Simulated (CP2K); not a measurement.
# C2H8PSi (SMILES C[Si](C)P): GFN1-xTB, part 2 of 2

CP2K 2026.2. The steps go on from the part before.

## (3) The distorted shape at the same level

Input file calc.inp:

```
&FORCE_EVAL
   METHOD Quickstep
   &DFT
      CHARGE 0
      MULTIPLICITY 2
      UNRESTRICTED_KOHN_SHAM T
      &QS
         METHOD XTB
         EPS_DEFAULT 1.0E-10
         &XTB
            GFN_TYPE 1
            CHECK_ATOMIC_CHARGES F
         &END XTB
      &END QS
      # no periodic images
      &POISSON
         PERIODIC NONE
         POISSON_SOLVER ANALYTIC
      &END POISSON
      &SCF
         SCF_GUESS ATOMIC
         EPS_SCF 1.0E-06
         MAX_SCF 150
         &DIAGONALIZATION
            ALGORITHM STANDARD
         &END DIAGONALIZATION
         &MIXING
            METHOD BROYDEN_MIXING
            ALPHA 0.2
            NBUFFER 8
         &END MIXING
      &END SCF
      # extra output
      &PRINT
         &MOMENTS
            PERIODIC F
            REFERENCE COM
            MAX_MOMENT 1
         &END MOMENTS
         &MO ON
            ENERGIES T
            OCCUPATION_NUMBERS T
            NDIGITS 6
            &EACH
               QS_SCF 0
            &END EACH
            ADD_LAST NUMERIC
         &END MO
         &HIRSHFELD OFF
         &END HIRSHFELD
      &END PRINT
   &END DFT
   # atoms, cell and kinds
   &SUBSYS
      # vacuum box
      &CELL
         ABC [angstrom] 16.5 17.1 15.1
         PERIODIC NONE
      &END CELL
      &COORD
         SCALED T
         C    0.46466709   0.60717886   0.44866513
         Si   0.50195515   0.49771132   0.44595659
         C    0.58505564   0.49181313   0.53697175
         P    0.39768345   0.41764120   0.48048083
         H    0.51269891   0.64813167   0.42623328
         H    0.44601291   0.62351161   0.51605460
         H    0.40977691   0.61048389   0.40689460
         H    0.60716055   0.42844102   0.54468732
         H    0.55953933   0.50689734   0.60112467
         H    0.63704127   0.52647839   0.52356679
         H    0.36295873   0.42367705   0.39887533
         H    0.44081594   0.35186833   0.45767381
      &END COORD
   &END SUBSYS
   # extra output
   &PRINT
      &FORCES ON
      &END FORCES
   &END PRINT
&END FORCE_EVAL

&GLOBAL
   PROJECT calc
   RUN_TYPE ENERGY_FORCE
   PRINT_LEVEL MEDIUM
&END GLOBAL
```

The run is started by

```sh
$ OMP_NUM_THREADS=1 cp2k.psmp -i calc.inp -o calc.out
```

Standard output:

```text
CP2K| version string:                                       CP2K version 2026.2
 CP2K| Input file name                                                  calc.inp

 GLOBAL| Basis set file name                                           BASIS_SET
 GLOBAL| Potential file name                                           POTENTIAL
 GLOBAL| Coordinate file name                                      __STD_INPUT__
 GLOBAL| Method name                                                        CP2K
 GLOBAL| Project name                                                       calc
 GLOBAL| Run type                                                   ENERGY_FORCE
 GLOBAL| FFT library                                                       FFTW3
 GLOBAL| Diagonalization library                                       ScaLAPACK
 GLOBAL| Global print level                                               MEDIUM
 GLOBAL| Total number of message passing processes                             1
 GLOBAL| Number of threads for this process                                    1
 GLOBAL| CPU model name                                                  UNKNOWN

 CELL| Volume [angstrom^3]:                                          4260.465000
 CELL| Vector a [angstrom]:      16.500     0.000     0.000   |a| =    16.500000
 CELL| Vector b [angstrom]:       0.000    17.100     0.000   |b| =    17.100000
 CELL| Vector c [angstrom]:       0.000     0.000    15.100   |c| =    15.100000
 CELL| Angle (b,c), alpha [degree]:                                    90.000000
 CELL| Angle (a,c), beta  [degree]:                                    90.000000
 CELL| Angle (a,b), gamma [degree]:                                    90.000000
 CELL| Numerically orthorhombic:                                             YES
 CELL| Periodicity                                                          NONE

 GENERATE|  Preliminary Number of Bonds generated:                             0
 GENERATE|  Achieved consistency in connectivity generation.

 xTB| Parameter file                                             xTB1_parameters
 xTB| Basis expansion STO-NG                                                   6
 xTB| Basis expansion STO-NG for Hydrogen                                      4
 xTB| Repulsive pair potential accuracy                               0.1000E-09
 xTB| Repulsive enhancement factor                                      0.000000
 xTB| Halogen interaction potential                                            T
 xTB| Halogen interaction potential cutoff radius                         20.000
 xTB| Nonbonded interactions                                                   F
 xTB| vdW potential type:                                              DFTD3(BJ)
 xTB| D3 Dispersion: Parameter                                         dftd3.dat
 xTB| Huckel constants ks kp kd                        1.850     2.250     2.000
 xTB| Huckel constants ksp k2sh                                  2.080     2.850
 xTB| Mataga-Nishimoto exponent                                            2.000
 xTB| Repulsion potential exponent                                         1.500
 xTB| Coordination number scaling kcn(s) kcn(p) kc     0.006    -0.003    -0.005
 xTB| Electronegativity scaling                                           -0.007
 xTB| Halogen potential scaling kxr kx2                          1.300     0.440
 xTB| SCC mixer:                                                       AUTO
 xTB| tblite accuracy:                                                 1.000E+00
 xTB| tblite SCC mixer damping:                                            0.400
 xTB| tblite SCC mixer iterations:                                           250
 xTB| tblite SCC mixer memory:                                               250
 xTB| tblite SCC mixer solver:                                         GVD
 xTB| tblite SCC mixer omega0:                                         1.000E-02
 xTB| tblite SCC mixer min weight:                                     1.000E+00
 xTB| tblite SCC mixer max weight:                                     1.000E+05
 xTB| tblite SCC mixer weight factor:                                  1.000E-02

 vdW POTENTIAL|                                                   Pair Potential
 vdW POTENTIAL|          DFT-D3 (Version 3.1)
 vdW POTENTIAL|          Potential Form: S. Grimme et al, JCP 132: 154104 (2010)
 vdW POTENTIAL|          BJ Damping: S. Grimme et al, JCC 32: 1456 (2011)
 vdW POTENTIAL|          Cutoff Radius [Bohr]:                             15.00
 vdW POTENTIAL|          s6 Scaling Factor:                               1.0000
 vdW POTENTIAL|          a1 Damping Factor:                               0.6300
 vdW POTENTIAL|          s8 Scaling Factor:                               2.4000
 vdW POTENTIAL|          a2 Damping Factor:                               5.0000
 vdW POTENTIAL|          Cutoff for CN calculation:                   0.1000E-05

 ATOMIC KIND INFORMATION

  1. Atomic kind: C                                     Number of atoms:       2

     Orbital Basis Set                                             Carbon_STO-6G

       Number of orbital shell sets:                                           2
       Number of orbital shells:                                               2
       Number of primitive Cartesian functions:                               12
       Number of Cartesian basis functions:                                    4
       Number of spherical basis functions:                                    4
       Norm type:                                                              2

[... 123 lines left out ...]
  Step     Update method      Time    Convergence         Total energy    Change
[... 25 lines left out ...]
  *** SCF run converged in    23 steps ***

  Core Hamiltonian energy:                                    -13.09126034218109
  Repulsive potential energy:                                   0.13868980033191
  Electronic energy:                                            0.00238778315596
  DFTB3 3rd order energy:                                      -0.00036794570160
  Dispersion energy:                                           -0.00457118325234
  Correction for halogen bonding:                               0.00000000000000

  Total energy:                                               -12.95512188764716

 MULLIKEN POPULATION ANALYSIS

 # Atom  Element  Kind  Atomic population (alpha,beta)   Net charge  Spin moment
      1   C          1           2.119863     2.068866    -0.188729     0.050998
      3   C          1           2.118098     2.069296    -0.187393     0.048802
      2   Si         2           2.268306     1.600700     0.130994     0.667605
[... 8 lines of this table left out ...]
     12   H          4           0.486899     0.480231     0.032870     0.006669
 # Total charge and spin        13.000000    12.000000     0.000000

 TB_DIPOLE| Dipole type                                             non-periodic
 TB_DIPOLE| Ref. Point [Bohr]      14.72089509      15.69418528      13.50953966
 TB_DIPOLE| Moment [a.u.]          -0.06966038      -0.22561672      -0.17922002
 TB_DIPOLE| Moment [Debye]         -0.17705902      -0.57346045      -0.45553180
 TB_DIPOLE| Derivative [a.u.]       0.00000000       0.00000000       0.00000000

 MO| ALPHA EIGENVALUES AND OCCUPATION NUMBERS
 MO|
 MO|  Index      Eigenvalue [a.u.]        Eigenvalue [eV]             Occupation
 MO|      1              -0.729816             -19.859307               1.000000
 MO|      2              -0.617045             -16.790649               1.000000
 MO|      3              -0.601673             -16.372345               1.000000
[... 9 lines of this table left out ...]
 MO|     13              -0.309528              -8.422675               1.000000
 MO| Sum:                                                              13.000000
 MO| E(Fermi):           -0.309528 a.u.         -8.422675 eV

 MO| BETA EIGENVALUES AND OCCUPATION NUMBERS
 MO|
 MO|  Index      Eigenvalue [a.u.]        Eigenvalue [eV]             Occupation
 MO|      1              -0.729816             -19.859307               1.000000
 MO|      2              -0.617045             -16.790649               1.000000
 MO|      3              -0.601673             -16.372345               1.000000
[... 8 lines of this table left out ...]
 MO|     12              -0.401186             -10.916825               1.000000
 MO| Sum:                                                              12.000000
 MO| E(Fermi):           -0.401186 a.u.        -10.916825 eV

 ENERGY| Total FORCE_EVAL ( QS ) energy [hartree]            -12.955121891472613

 FORCES| Atomic forces [hartree/bohr]
 FORCES|   Atom     x               y               z               |f|
 FORCES|      1  2.69861617E-03 -1.18832828E-02 -6.21633084E-04   1.22016953E-02
 FORCES|      2 -1.71576655E-03  4.41374716E-03  3.30348135E-04   4.74701472E-03
 FORCES|      3 -1.17618974E-02 -4.20498279E-02 -7.66031241E-04   4.36705514E-02
[... 9 lines of this table left out ...]
 FORCES| Sum    -1.26634814E-16 -1.30104261E-16 -5.63351449E-16
 FORCES| Total atomic force                                       5.91885419E-16

 MEMORY| Estimated peak process memory [MiB]                                 153

 -------------------------------------------------------------------------------
 ----                             MULTIGRID INFO                            ----
 -------------------------------------------------------------------------------
 total grid count     :          4160              cutoff [a.u.]            1.00

 -------------------------------------------------------------------------------
 -                                                                             -
 -                                T I M I N G                                  -
 -                                                                             -
 -------------------------------------------------------------------------------
 SUBROUTINE                       CALLS  ASD         SELF TIME        TOTAL TIME
                                MAXIMUM       AVERAGE  MAXIMUM  AVERAGE  MAXIMUM
 CP2K                                 1  1.0    0.005    0.005    0.148    0.148
 qs_init_subsys                       1  2.0    0.002    0.002    0.078    0.078
 qs_dispersion_pairpot_init           1  3.0    0.068    0.068    0.068    0.068
 qs_forces                            1  2.0    0.000    0.000    0.065    0.065
 qs_energies                          1  3.0    0.000    0.000    0.062    0.062
 scf_env_do_scf                       1  4.0    0.000    0.000    0.055    0.055
 scf_env_do_scf_inner_loop           23  5.0    0.001    0.001    0.055    0.055
 qs_scf_new_mos                      23  6.0    0.000    0.000    0.044    0.044
 cp_dbcsr_plus_fm_fm_t               50  7.9    0.000    0.000    0.024    0.024
 calculate_dm_sparse                 48  7.0    0.000    0.000    0.023    0.023
 dbcsr_multiply_generic              50  8.9    0.001    0.001    0.019    0.019
 eigensolver                         47  7.0    0.003    0.003    0.015    0.015
 cp_fm_syevd                         47  8.0    0.011    0.011    0.011    0.011
 copy_dbcsr_to_fm                    48  7.0    0.000    0.000    0.007    0.007
 qs_ks_update_qs_env                 23  6.0    0.000    0.000    0.007    0.007
 -------------------------------------------------------------------------------

 -------------------------------------------------------------------------------
```

Wall time 0.38 s (1 thread of Arm Neoverse V1, shared host).

## (4) Outcome

What follows sums up all 2 parts.

At GFN1-xTB:

| quantity | value |
| --- | --- |
| first shape: total energy | -12.95872 Eh |
| first shape: dipole moment (from atomic charges alone) | 0.54 D |
| first shape: HOMO energy (highest over α and β) | -8.35 eV |
| first shape: dispersion energy | -12.05 kJ/mol |
| first shape: largest force on an atom | 0.782 eV/Å |
| distorted shape: total energy | -12.95512 Eh |
| distorted shape: dipole moment (from atomic charges alone) | 0.75 D |
| distorted shape: HOMO energy (highest over α and β) | -8.42 eV |
| distorted shape: dispersion energy | -12.00 kJ/mol |
| distorted shape: largest force on an atom | 2.246 eV/Å |
| energy change with the atoms displaced | 0.098 eV |

What this shows: With the atoms displaced the energy rises by 0.10 eV (2.3 kcal/mol). The first shape isn't relaxed at this level, so the change isn't measured from a minimum. The largest force (first shape) is 0.78 eV/Å: the shape isn't a stationary point for this species at this level. The dipole (first shape) comes from point charges on the atoms alone, without atomic dipoles, so it is partial. The dipole (distorted shape) comes from point charges on the atoms alone, without atomic dipoles, so it is partial.
